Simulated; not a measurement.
# CdBrO: a trial structure relaxed

Where does CdBrO go from the start given, matlockite type (P4/nmm, No. 129)?

Computed with an electronic-structure code (DFT r2SCAN, scalar-relativistic, plane waves, PAW, unless a step's input says otherwise).

1 further run of the same task is left out (set aside as unsound or not needed).

### 1 Starting point

It takes space group P4/nmm (No. 129, tetragonal). The conventional cell has a = 4.113 Å, b = 4.113 Å, c = 7.238 Å, α = 90.00°, β = 90.00°, γ = 90.00°. Around Cd (site symmetry 4mm) lie 4 O at 2.54 Å and 5 Br at 3.09 to 3.21 Å. Around Br (site symmetry 4mm) lie 5 Cd at 3.09 to 3.21 Å. O (site symmetry -4m2) has 4 Cd at 2.54 Å in its first shell of neighbours.

Coordinates:

```
CELL_PARAMETERS angstrom
4.11268 0.00000 0.00000
0.00000 4.11268 0.00000
0.00000 0.00000 7.23780
ATOMIC_POSITIONS crystal
Cd 0.50000 0.00000 0.20550
Cd 0.00000 0.50000 0.79450
Br 0.50000 0.00000 0.64850
Br 0.00000 0.50000 0.35150
O 0.00000 0.00000 0.00000
O 0.50000 0.50000 0.00000
```

### 2 Quick check of gap, pressure and forces

input.yaml

```yaml
crystal:
  lattice:
    - [4.1126801613, 0.0, 0.0]
    - [0.0, 4.1126801613, 0.0]
    - [0.0, 0.0, 7.2378042758]
  atoms:
    - { symbol: Cd, position: [0.5, 0.0, 0.2055] }
    - { symbol: Cd, position: [0.0, 0.5, 0.7945] }
    - { symbol: Br, position: [0.5, 0.0, 0.6485] }
    - { symbol: Br, position: [0.0, 0.5, 0.3515] }
    - { symbol: O, position: [0.0, 0.0, 0.0] }
    - { symbol: O, position: [0.5, 0.5, 0.0] }
basis:
  ecutwfc: 500
kpoints:
  mp_grid: { grid: [4, 4, 4] }
hamiltonian:
  xc: r2scan
scf:
  occupations: { method: gaussian, width: 0.1 }
  lower_state_search: "off"
output:
  forces: true
  stress: true
  eigenvalues: true
```

Command:

```bash
$ dft run input.yaml --threads 1 --pin off --max-ram 2560MiB --backend cpu --events-out ev --progress --plain --runs-dir out
```

What it wrote, cut to the lines that bear on the results:

```text
[...]
SCF converged after 10 iterations
Free energy (F): -23255.430485 eV
[...]
E sigma→0 (E₀):  -23255.397098 eV
Entropy (-TS):   -0.066773 eV (-11.129 meV/atom)
Fermi energy:    5.654535 eV
[...]
--- Forces (eV/Å), atoms counted from 1 ---
  atom   1  Cd     0.00000000     0.00000000    -1.65124019
  atom   2  Cd     0.00000000     0.00000000     1.65124019
  atom   3  Br     0.00000000     0.00000000    -0.20516338
  atom   4  Br     0.00000000     0.00000000     0.20516338
  atom   5  O      0.00000000     0.00000000    -0.00000000
  atom   6  O      0.00000000     0.00000000     0.00000000
[...]
--- Stress (GPa, compression-positive) ---
       -9.460528       0.000000       0.000000
        0.000000      -9.460528       0.000000
        0.000000       0.000000      -7.961915
  P = ⅓ Tr σ = -8.9610 GPa (-89.610 kbar)
--- Band table (eV; the first three rows and the last of 18) ---
[...]
```

Wall time 17 s (1 thread of Arm Neoverse V1, shared host); peak memory 0.6 GiB.

Read-out: pressure -9.0 GPa, largest force 1.65 eV/Å, gap on this mesh none (metal). Stress or forces are large, so a loose relaxation on a coarse mesh comes first.

(Continued in part 2 of 4.)
